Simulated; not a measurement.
# Pt2I: one candidate structure, part 2 of 2

Where does Pt2I go from the start given, cadmium chloride type (R-3m, No. 166)?

DFT PBE, scalar-relativistic, plane waves, PAW. The steps go on from the part before.

### 4 Relaxing cell and atoms

File input.yaml:

```yaml
crystal:
  lattice:
    - [1.8029828224, 1.0409526179, 5.5720343128]
    - [-1.8029828224, 1.0409526179, 5.5720343128]
    - [0.0, -2.0819052357, 5.5720343128]
  atoms:
    - { symbol: Pt, position: [0.7825118132, 0.7825118132, 0.7825118132] }
    - { symbol: Pt, position: [0.2174881868, 0.2174881868, 0.2174881868] }
    - { symbol: I, position: [0.0, 0.0, 0.0] }
basis:
  ecutwfc: 420
kpoints:
  mp_grid: { grid: [18, 18, 18] }
hamiltonian:
  xc: pbe
scf:
  occupations: { method: gaussian, width: 0.1 }
output:
  forces: true
  stress: true
  eigenvalues: true
relax:
  adjacent_minimum: "off"
  f_tol: 0.01
  max_steps: 80
  cell: { stress_tol: 0.05 }
```

Launch:

```console
$ dft run input.yaml --threads 1 --pin off --max-ram 2560MiB --backend cpu --events-out ev --progress --plain --runs-dir out
```

Standard output:

```text
Warning: RAYON_NUM_THREADS=1 ignored (pool sized by the plan → 1); use --threads N
basis.fft_grid_basis auto: the FFT boxes are laid along the combinations [[1, 0, -1], [0, 1, -1], [0, 0, 1]] of the cell's own vectors, 3.606, 3.606 and 5.948 Å long. The dense box has 25×25×40 points. Along the cell's own vectors, as sized, it would have 40×40×40, 2.56 times as many. Of the 12 symmetry operations that the crystal satisfies within crystal.symmetry.tolerance (time reversal apart; of a slab, those that keep its plane) the dense box along the cell's own vectors carries 12, and the one as laid loses 8 of those. basis.fft_grid_basis: typed keeps the cell's own vectors: state it where this run's energies or levels are differenced outside the engine with another run's, or held beside a run that keeps those vectors.
Engine: dft, aarch64-unknown-linux-gnu
Pseudopotentials: kind: paw
Pseudopotential: Pt, paw, valence charge 18, recommended cutoff 420 eV (normal), Pt.paw
Pseudopotential: I, paw, valence charge 17, recommended cutoff 420 eV (normal), I.paw
Functional definition: PBE
  parameter kappa = 0.804
  parameter beta = 0.06672455060314922
  exchange = pbe_x(kappa = kappa, mu = beta*pi^2/3)
  correlation = pbe_c(beta = beta)
Crystal: 3 atoms, lattice volume = 62.746 Å³
Basis set: ecut = 420 eV, 1195 PW (Γ), FFT grids on a1−a3, a2−a3, a3, exchange–correlation on 50×50×80 points (8 copies of the dense FFT grid, shifted against one another)
Bands: 32, of which v1, the nominal top of the filled ones, is band 27 counted from 1 (26 counted from 0)
Symmetry: 12 space group operations
Space group: R-3m (ITA 166), of the structure as read, at distance tolerance 4.0e-5 Å
k-points: 580 of 5832
Non-local potential: Pt, projectors of the file, l = 0: 3, l = 1: 2, l = 2: 2, l = 3: 1
Non-local potential: I, projectors of the file, l = 0: 2, l = 1: 2, l = 2: 2, l = 3: 2
PAW form: soft (Blöchl's): semilocal exchange-correlation on the pseudo side does not see the compensation charge
PAW one-centre angular grid: Pt, 590 points (default); XC on 64 Gauss nodes
PAW one-centre angular grid: I, 590 points (default); XC on 64 Gauss nodes
Initial density: superposition of atomic densities (neutral atoms: chi_scale 0, normalization atom), corrected by the library's trained network
Initial wavefunctions: pseudopotential atomic-orbital guess
Functional: x = pbe(κ = 0.804, μ = 0.2195149727645171), c = pbe(β = 0.06672455060314922)
SCF iter   1: F=—  HF=-32557.382526 eV  |F-HF|=—  |Δ(HF+E_count)|=         —  Δρ=4.78e-3  dr2=7.33e-3  ethr=1.77e-3  ⟨swp⟩=6.7  Hψ=81480  notcnv=0
preconditioner: auto → Kerker (q_TF=auto, 2.653 Å⁻¹)  [metal: Δε(μ)=0.005 eV  Ē_g=8.283 eV  σ=0.100 eV  W_gap=0.03  n_scr=22 (ndim 8)  ℏωp=24.4 eV  f_vac=0.000  D(μ)=2.61/eV (n_scr^D=22)]
SCF iter   2: F=—  HF=-32557.383594 eV  |F-HF|=—  |Δ(HF+E_count)|=   1.07e-3  Δρ=2.84e-3  dr2=3.10e-3  ethr=1.38e-5  ⟨swp⟩=2.1  Hψ=25677  notcnv=0
SCF iter   3: F=—  HF=-32557.384210 eV  |F-HF|=—  |Δ(HF+E_count)|=   6.17e-4  Δρ=4.88e-4  dr2=1.33e-4  ethr=5.85e-6  ⟨swp⟩=2.0  Hψ=25881  notcnv=0
SCF iter   4: F=—  HF=-32557.384211 eV  |F-HF|=—  |Δ(HF+E_count)|=   9.68e-7  Δρ=1.76e-4  dr2=3.22e-5  ethr=2.52e-7  ⟨swp⟩=2.0  Hψ=25982  notcnv=0
SCF iter   5: F=—  HF=-32557.384213 eV  |F-HF|=—  |Δ(HF+E_count)|=   1.58e-6  Δρ=5.39e-5  dr2=3.94e-6  ethr=6.07e-8  ⟨swp⟩=2.3  Hψ=24229  notcnv=0
SCF iter   6: F=—  HF=-32557.384213 eV  |F-HF|=—  |Δ(HF+E_count)|=   4.31e-7  Δρ=1.58e-5  dr2=5.10e-7  ethr=7.43e-9  ⟨swp⟩=2.0  Hψ=21512  notcnv=0
SCF iter   7: F=-32557.384213 eV  HF=-32557.384213 eV  |F-HF|=1.91e-8  |Δ(HF+E_count)|=   1.75e-8  Δρ=4.74e-6  dr2=3.00e-8  ethr=1.89e-10  ⟨swp⟩=8.3  Hψ=76313  notcnv=0
SCF 1 converged in 7 iterations: F = -32557.384213 eV  dr2 = 3.00e-8
relax step   1: F+E_penalty+E_count = -32557.38421328 eV  Δ(F+E_penalty+E_count) = +0.000e0 eV  max|allowed force component| = 5.808e-2 eV/Å  Δτ_max = 0.0000 Å  P = -0.213 GPa  Ω = 62.746 Å³  (7 SCF iters, dr2 threshold 1.00e-7 eV, accepted)
Crystal: 3 atoms, lattice volume = 62.658 Å³
Basis set: ecut = 420 eV, 1213 PW (Γ), FFT grids on a1−a3, a2−a3, a3, exchange–correlation on 50×50×80 points (8 copies of the dense FFT grid, shifted against one another)
Initial density: handed on by an earlier stage of this run
Initial wavefunctions: those handed on with the density
iter 1 solved again at ethr=4.71e-7 eV; its pass at ethr=3.10e-3 eV (dr2=2.50e-4 eV) is discarded
SCF iter   1: F=—  HF=-32557.385224 eV  |F-HF|=—  |Δ(HF+E_count)|=         —  Δρ=1.08e-3  dr2=3.00e-4  ethr=4.71e-7  ⟨swp⟩=2.6  Hψ=106342  notcnv=0
preconditioner: auto → Kerker (q_TF=auto, 2.653 Å⁻¹)  [metal: Δε(μ)=0.004 eV  Ē_g=8.312 eV  σ=0.100 eV  W_gap=0.02  n_scr=22 (ndim 8)  ℏωp=24.4 eV  f_vac=0.000  D(μ)=2.58/eV (n_scr^D=22)]
SCF iter   2: F=—  HF=-32557.385199 eV  |F-HF|=—  |Δ(HF+E_count)|=   2.54e-5  Δρ=5.97e-4  dr2=1.15e-4  ethr=4.71e-7  ⟨swp⟩=1.0  Hψ=18560  notcnv=0
SCF iter   3: F=—  HF=-32557.385188 eV  |F-HF|=—  |Δ(HF+E_count)|=   1.11e-5  Δρ=8.09e-5  dr2=3.79e-6  ethr=2.17e-7  ⟨swp⟩=2.0  Hψ=23899  notcnv=0
SCF iter   4: F=—  HF=-32557.385188 eV  |F-HF|=—  |Δ(HF+E_count)|=   1.97e-7  Δρ=1.96e-5  dr2=3.40e-7  ethr=7.15e-9  ⟨swp⟩=2.2  Hψ=27550  notcnv=0
iter 5 did not close the SCF: its close was put off for the readings that it lacked (scf_convergence_deferred on its scf_iter line)
SCF iter   5: F=-32557.385188 eV  HF=-32557.385188 eV  |F-HF|=8.53e-9  |Δ(HF+E_count)|=   2.41e-8  Δρ=6.78e-6  dr2=3.05e-8  ethr=6.42e-10  ⟨swp⟩=2.6  Hψ=29207  notcnv=0
SCF iter   6: F=-32557.385188 eV  HF=-32557.385188 eV  |F-HF|=9.82e-11  |Δ(HF+E_count)|=   1.29e-8  Δρ=2.05e-6  dr2=3.20e-9  ethr=5.75e-11  ⟨swp⟩=3.5  Hψ=67728  notcnv=0
SCF 2 converged in 6 iterations: F = -32557.385188 eV  dr2 = 3.20e-9
relax step   2: F+E_penalty+E_count = -32557.38518778 eV  Δ(F+E_penalty+E_count) = -9.745e-4 eV  max|allowed force component| = 3.036e-2 eV/Å  Δτ_max = 0.0063 Å  P = +0.358 GPa  Ω = 62.658 Å³  energy of the carried Pulay correction = +2.653e-5 eV  (6 SCF iters, dr2 threshold 3.00e-7 eV, accepted)
Crystal: 3 atoms, lattice volume = 62.936 Å³
iter 1 solved again at ethr=2.17e-7 eV; its pass at ethr=3.10e-3 eV (dr2=1.15e-4 eV) is discarded
SCF iter   1: F=—  HF=-32557.385326 eV  |F-HF|=—  |Δ(HF+E_count)|=         —  Δρ=2.40e-4  dr2=1.03e-4  ethr=2.17e-7  ⟨swp⟩=3.1  Hψ=91811  notcnv=0
preconditioner: auto → Kerker (q_TF=auto, 2.651 Å⁻¹)  [metal: Δε(μ)=0.002 eV  Ē_g=8.283 eV  σ=0.100 eV  W_gap=0.01  n_scr=22 (ndim 8)  ℏωp=24.3 eV  f_vac=0.000  D(μ)=2.60/eV (n_scr^D=22)]
SCF iter   2: F=—  HF=-32557.385315 eV  |F-HF|=—  |Δ(HF+E_count)|=   1.12e-5  Δρ=1.58e-4  dr2=5.64e-5  ethr=1.94e-7  ⟨swp⟩=1.0  Hψ=18560  notcnv=0
SCF iter   3: F=—  HF=-32557.385303 eV  |F-HF|=—  |Δ(HF+E_count)|=   1.15e-5  Δρ=3.80e-5  dr2=2.10e-6  ethr=1.06e-7  ⟨swp⟩=2.1  Hψ=24023  notcnv=0
iter 4 did not close the SCF: its close was put off for the readings that it lacked (scf_convergence_deferred on its scf_iter line)
SCF iter   4: F=-32557.385303 eV  HF=-32557.385303 eV  |F-HF|=3.64e-8  |Δ(HF+E_count)|=   1.40e-7  Δρ=1.48e-5  dr2=1.87e-7  ethr=3.96e-9  ⟨swp⟩=2.2  Hψ=25008  notcnv=0
iter 5 did not close the SCF: its close was put off for the readings that it lacked (scf_convergence_deferred on its scf_iter line)
SCF iter   5: F=-32557.385303 eV  HF=-32557.385303 eV  |F-HF|=4.29e-9  |Δ(HF+E_count)|=   3.01e-9  Δρ=4.73e-6  dr2=2.16e-8  ethr=3.53e-10  ⟨swp⟩=2.1  Hψ=25608  notcnv=0
SCF iter   6: F=-32557.385303 eV  HF=-32557.385303 eV  |F-HF|=5.46e-10  |Δ(HF+E_count)|=   1.31e-9  Δρ=1.58e-6  dr2=2.23e-9  ethr=4.08e-11  ⟨swp⟩=3.3  Hψ=64334  notcnv=0
SCF 3 converged in 6 iterations: F = -32557.385303 eV  dr2 = 2.23e-9
relax step   3: F+E_penalty+E_count = -32557.38530309 eV  Δ(F+E_penalty+E_count) = -1.153e-4 eV  max|allowed force component| = 5.323e-3 eV/Å  Δτ_max = 0.0001 Å  P = -0.120 GPa  Ω = 62.936 Å³  energy of the carried Pulay correction = -5.719e-5 eV  (6 SCF iters, dr2 threshold 3.00e-7 eV, accepted)
Crystal: 3 atoms, lattice volume = 62.851 Å³
iter 1 solved again at ethr=2.63e-8 eV; its pass at ethr=3.10e-3 eV (dr2=1.39e-5 eV) is discarded
SCF iter   1: F=—  HF=-32557.385369 eV  |F-HF|=—  |Δ(HF+E_count)|=         —  Δρ=1.32e-4  dr2=1.14e-5  ethr=2.63e-8  ⟨swp⟩=3.0  Hψ=92048  notcnv=0
preconditioner: auto → Kerker (q_TF=auto, 2.652 Å⁻¹)  [metal: Δε(μ)=0.003 eV  Ē_g=8.291 eV  σ=0.100 eV  W_gap=0.02  n_scr=22 (ndim 8)  ℏωp=24.3 eV  f_vac=0.000  D(μ)=2.59/eV (n_scr^D=22)]
SCF iter   2: F=—  HF=-32557.385367 eV  |F-HF|=—  |Δ(HF+E_count)|=   1.97e-6  Δρ=7.72e-5  dr2=5.84e-6  ethr=2.15e-8  ⟨swp⟩=1.0  Hψ=18560  notcnv=0
SCF iter   3: F=—  HF=-32557.385366 eV  |F-HF|=—  |Δ(HF+E_count)|=   1.17e-6  Δρ=1.62e-5  dr2=3.41e-7  ethr=1.10e-8  ⟨swp⟩=2.3  Hψ=24273  notcnv=0
iter 4 did not close the SCF: its close was put off for the readings that it lacked (scf_convergence_deferred on its scf_iter line)
SCF iter   4: F=-32557.385366 eV  HF=-32557.385366 eV  |F-HF|=1.09e-8  |Δ(HF+E_count)|=   3.29e-8  Δρ=5.37e-6  dr2=2.48e-8  ethr=6.42e-10  ⟨swp⟩=2.3  Hψ=27019  notcnv=0
iter 5 did not close the SCF: its close was put off for the readings that it lacked (scf_convergence_deferred on its scf_iter line)
SCF iter   5: F=-32557.385366 eV  HF=-32557.385366 eV  |F-HF|=6.58e-10  |Δ(HF+E_count)|=   3.69e-9  Δρ=1.84e-6  dr2=3.64e-9  ethr=4.68e-11  ⟨swp⟩=2.0  Hψ=24630  notcnv=0
SCF iter   6: F=-32557.385366 eV  HF=-32557.385366 eV  |F-HF|=2.91e-11  |Δ(HF+E_count)|=  1.75e-10  Δρ=5.56e-7  dr2=2.44e-10  ethr=6.87e-12  ⟨swp⟩=3.3  Hψ=66101  notcnv=0
SCF 4 converged in 6 iterations: F = -32557.385366 eV  dr2 = 2.44e-10
relax step   4: F+E_penalty+E_count = -32557.38536597 eV  Δ(F+E_penalty+E_count) = -6.288e-5 eV  max|allowed force component| = 3.508e-3 eV/Å  Δτ_max = 0.0007 Å  P = -0.005 GPa  Ω = 62.851 Å³  energy of the carried Pulay correction = -3.170e-5 eV  (6 SCF iters, dr2 threshold 3.77e-8 eV, accepted)
Initial wavefunctions: pseudopotential atomic-orbital guess (no wavefunctions were taken with the density)
iter 1 solved again at ethr=1.94e-7 eV; its pass at ethr=3.10e-3 eV (dr2=1.03e-4 eV) is discarded
SCF iter   1: F=—  HF=-32557.385174 eV  |F-HF|=—  |Δ(HF+E_count)|=         —  Δρ=2.00e-4  dr2=5.48e-7  ethr=1.94e-7  ⟨swp⟩=3.1  Hψ=123802  notcnv=0
preconditioner: auto → Kerker (q_TF=auto, 2.652 Å⁻¹)  [metal: Δε(μ)=0.002 eV  Ē_g=8.291 eV  σ=0.100 eV  W_gap=0.01  n_scr=22 (ndim 8)  ℏωp=24.3 eV  f_vac=0.000  D(μ)=2.59/eV (n_scr^D=22)]
SCF iter   2: F=—  HF=-32557.385319 eV  |F-HF|=—  |Δ(HF+E_count)|=   1.45e-4  Δρ=1.01e-4  dr2=1.39e-7  ethr=1.03e-9  ⟨swp⟩=2.0  Hψ=24930  notcnv=0
SCF iter   3: F=—  HF=-32557.385370 eV  |F-HF|=—  |Δ(HF+E_count)|=   5.03e-5  Δρ=1.05e-6  dr2=2.36e-10  ethr=2.63e-10  ⟨swp⟩=2.0  Hψ=22500  notcnv=0
SCF iter   4: F=—  HF=-32557.385370 eV  |F-HF|=—  |Δ(HF+E_count)|=   2.59e-9  Δρ=2.60e-7  dr2=3.22e-11  ethr=1.00e-12  ⟨swp⟩=2.0  Hψ=30721  notcnv=0
iter 5 did not close the SCF: its close was put off for the readings that it lacked (scf_convergence_deferred on its scf_iter line)
SCF iter   5: F=-32557.385370 eV  HF=-32557.385370 eV  |F-HF|=1.82e-11  |Δ(HF+E_count)|=    0.00e0  Δρ=9.08e-8  dr2=7.54e-12  ethr=1.00e-12  ⟨swp⟩=1.0  Hψ=18560  notcnv=0
iter 6 did not close the SCF: its close was put off for the readings that it lacked (scf_convergence_deferred on its scf_iter line)
SCF iter   6: F=-32557.385370 eV  HF=-32557.385370 eV  |F-HF|=3.64e-12  |Δ(HF+E_count)|=  1.46e-11  Δρ=2.68e-8  dr2=8.65e-13  ethr=1.00e-12  ⟨swp⟩=1.0  Hψ=18560  notcnv=0
iter 7 did not close the SCF: its close was put off for the readings that it lacked (scf_convergence_deferred on its scf_iter line)
SCF iter   7: F=-32557.385370 eV  HF=-32557.385370 eV  |F-HF|=7.28e-12  |Δ(HF+E_count)|=  1.09e-11  Δρ=6.69e-9  dr2=2.67e-14  ethr=1.00e-12  ⟨swp⟩=1.0  Hψ=18562  notcnv=0
iter 8 did not close the SCF: its close was put off for the readings that it lacked (scf_convergence_deferred on its scf_iter line)
SCF iter   8: F=-32557.385370 eV  HF=-32557.385370 eV  |F-HF|=0.00e0  |Δ(HF+E_count)|=  7.28e-12  Δρ=1.82e-9  dr2=2.44e-15  ethr=1.00e-12  ⟨swp⟩=1.0  Hψ=18562  notcnv=0
SCF iter   9: F=-32557.385370 eV  HF=-32557.385370 eV  |F-HF|=0.00e0  |Δ(HF+E_count)|=  7.28e-12  Δρ=5.40e-10  dr2=2.20e-16  ethr=1.00e-12  ⟨swp⟩=3.2  Hψ=60989  notcnv=0
SCF 5 converged in 9 iterations: F = -32557.385370 eV  dr2 = 2.20e-16
relax step   5: F+E_penalty+E_count = -32557.38536963 eV  Δ(F+E_penalty+E_count) = -3.666e-6 eV  max|allowed force component| = 3.498e-3 eV/Å  Δτ_max = 0.0000 Å  P = -0.005 GPa  Ω = 62.851 Å³  stress off target by 7.95e-3 GPa  SCF on the basis re-selected at this cell (its energy is not comparable with the rows above)  (9 SCF iters)
basis re-selected at this cell: Δ(F+E_penalty+E_count) = -3.666e-6 eV, ΔP = -0.000 GPa vs the last step (what re-selecting the basis moved, of the pressure what is left beyond the Pulay correction that the steps carried, after the strain that the cell walked since its last selection, with what the two solves' SCF thresholds leave and, on support functions, any second-order correction that the steps lacked; it is no measure of the basis error at this ecutwfc). This SCF's stress stands 7.95e-3 GPa from its target on what of the cell is left free (relax.cell.stress_tol is 5.00e-2 GPa) and its largest allowed force component is 3.50e-3 eV/Å (relax.f_tol is 1.00e-2 eV/Å): within both
SCF converged after 9 iterations
Free energy (F): -32557.385370 eV
Harris-Foulkes:  -32557.385370 eV  (|F-HF|=0.00e0)
Internal energy: -32557.372416 eV  (E = F + TS)
E sigma→0 (E₀):  -32557.378893 eV
Entropy (-TS):   -0.012953 eV (-4.318 meV/atom)
Fermi energy:    16.155460 eV
--- Per-component energies (eV) ---
  E_band       = -736.752686
  E_kinetic    = 1466.515240
  E_local      = -5268.580975  (includes V_loc(G=0)·N_el)
  E_nonlocal   = 310.241833
  E_hartree    = 2240.248038
  E_xc         = -650.967990
  E_vxc        = -733.328979  (∫ρ·V_xc dr)
  E_paw        = -23723.663622  (= ΣΔE_a)
  E_vpaw       = -992.096223  (= ΣTr[D̂ρ^β])
  E_aug_tail   = 0.000342  (compensation charges beyond the density's cutoff)
  E_ewald      = -6931.165282
  E_smearing   = -0.012953  (= −TS)
  E_closure    = 0.000000  (closes the sum)
  Σ components = -32557.385370   (vs F -32557.385370, Δ=0.00e0)
--- Forces (eV/Å), atoms counted from 1 ---
  atom   1  Pt     0.00000000    -0.00000000    -0.00349821
  atom   2  Pt    -0.00000000     0.00000000     0.00349821
  atom   3  I      0.00000000    -0.00000000    -0.00000000
  max |Σ_I F_I| component: 1.85e-17 eV/Å
--- Stress (GPa, compression-positive) ---
       -0.004183      -0.000000      -0.000000
       -0.000000      -0.004183      -0.000000
       -0.000000      -0.000000      -0.007951
  P = ⅓ Tr σ = -0.0054 GPa (-0.054 kbar)
--- Band table (eV; the first three rows and the last of 580) ---
  k-point 0: bands = ["-81.6705", "-81.6435", "-36.1007", "-35.9235", "-35.9186", "-35.9186", "-35.7911", "-35.7911", "-30.7195", "-30.6956", "-30.6956", "-30.6548", "-30.6548", "0.6916", "9.4652", "10.9439", "11.8147", "11.8147", "12.1675", "12.1675", "12.8219", "14.6026", "14.6026", "14.9141", "15.1704", "15.1704", "16.2450", "16.2450", "21.0096", "22.8228", "23.4562", "23.4562"]
  k-point 1: bands = ["-81.6703", "-81.6436", "-36.1004", "-35.9382", "-35.9193", "-35.9048", "-35.7913", "-35.7907", "-30.7194", "-30.6957", "-30.6957", "-30.6547", "-30.6546", "0.7219", "9.4779", "10.9447", "11.8094", "11.8115", "12.1676", "12.1887", "12.8606", "14.4749", "14.5924", "14.7207", "15.1367", "15.3822", "16.1739", "16.2759", "21.2277", "22.4819", "23.4372", "23.5492"]
  k-point 2: bands = ["-81.6698", "-81.6442", "-36.0992", "-35.9556", "-35.9212", "-35.8902", "-35.7918", "-35.7894", "-30.7192", "-30.6958", "-30.6957", "-30.6547", "-30.6541", "0.8110", "9.5173", "10.9167", "11.8042", "11.8112", "12.1641", "12.2460", "12.9704", "14.0597", "14.5647", "14.6265", "15.0498", "15.5576", "16.0746", "16.3622", "21.6311", "21.9255", "23.3362", "23.7841"]
  k-point 579: bands = ["-81.6705", "-81.6435", "-36.0998", "-35.9245", "-35.9182", "-35.9182", "-35.7915", "-35.7915", "-30.7195", "-30.6956", "-30.6956", "-30.6547", "-30.6547", "0.8150", "7.9440", "11.7089", "12.2593", "12.2593", "12.6091", "12.6091", "12.9164", "12.9164", "14.2961", "15.1974", "15.1974", "15.7735", "16.9753", "16.9753", "18.6983", "23.5961", "24.7838", "24.7838"]
--- Relaxed structure (4 steps of the walk, 4 accepted, 1 SCFs on fresh bases) ---
  F+E_penalty+E_count = -32557.38536963 eV   max|allowed force component| = 3.498e-3 eV/Å   (the final SCF, on the basis selected at the relaxed cell)
  cell:  # Å, volume = 62.8512 Å³
    - [1.8109047359065145, 1.0455263367689427, 5.532634339644295]
    - [-1.8109047359065145, 1.0455263367689427, 5.532634339644295]
    - [3.5884940131812785e-34, -2.091052673488239, 5.532634339653677]
  atoms:
    - { symbol: Pt, position: [0.7828400872055529, 0.7828400872055529, 0.7828400872055528] }
    - { symbol: Pt, position: [0.21715991279444707, 0.21715991279444707, 0.21715991279444707] }
    - { symbol: I, position: [-2.1619914971320812e-21, -2.161991497132099e-21, -2.161991496805098e-21] }
```

It took 4.7 min on 1 thread of Arm Neoverse V2, shared host; peak memory 1 GiB.

Step by step:

| step | energy from step 1 (eV/cell) | largest force component (eV/Å) | pressure (GPa) | volume (Å³) |
| --- | --- | --- | --- | --- |
| 1 | 0.0000 | 0.0581 | -0.21 | 62.75 |
| 2 | -0.0010 | 0.0304 | 0.36 | 62.66 |
| 3 | -0.0011 | 0.0053 | -0.12 | 62.94 |
| 4 | -0.0012 | 0.0035 | -0.01 | 62.85 |
| 5 | -0.0012 | 0.0035 | -0.01 | 62.85 |

Step 1 is the start. Step 5 repeats the geometry before it on a plane-wave basis chosen anew for that cell, so its energy need not be comparable with the rows above.

Lengths and angles in the start's conventional setting:

|  | before | after | change |
| --- | --- | --- | --- |
| a (Å) | 3.606 | 3.622 | +0.4 % |
| b (Å) | 3.606 | 3.622 | +0.4 % |
| c (Å) | 16.716 | 16.598 | -0.7 % |
| volume (Å³/atom) | 20.92 | 20.95 | +0.2 % |
| shortest distance (Å) | 2.687 | 2.680 | -0.3 % |
| space group (0.01 Å) | R-3m | R-3m | same |

Forces and stress were held to the start's 12 operations: a distortion of lower symmetry was not tested.

### 5 Results

The summary covers parts 1 to 2. Changes of volume or cell count from the first structure of part 1.

Formation energies count from the elements, computed with the same settings in runs not shown here.

```
                          quantity                                                                        value
               cell (conventional)  a = 3.622 Å, b = 3.622 Å, c = 16.598 Å, α = 90.00°, β = 90.00°, γ = 120.00°
                       space group                                                               R-3m (No. 166)
                            volume                                                                20.95 Å³/atom
                   gap on the mesh                                                                 none (metal)
formation energy from the elements                                                               +0.522 eV/atom
```

What this shows: The space group stayed R-3m, and from the first guess the volume went from 25.14 to 20.95 Å³/atom. The formation energy of +0.52 eV/atom is positive, so the elements lie lower than this structure; another structure of the compound can lie lower. Spin-orbit coupling is left out for I, Pt. Spin polarisation is off in the runs that give these values; a magnetic solution could lie lower.
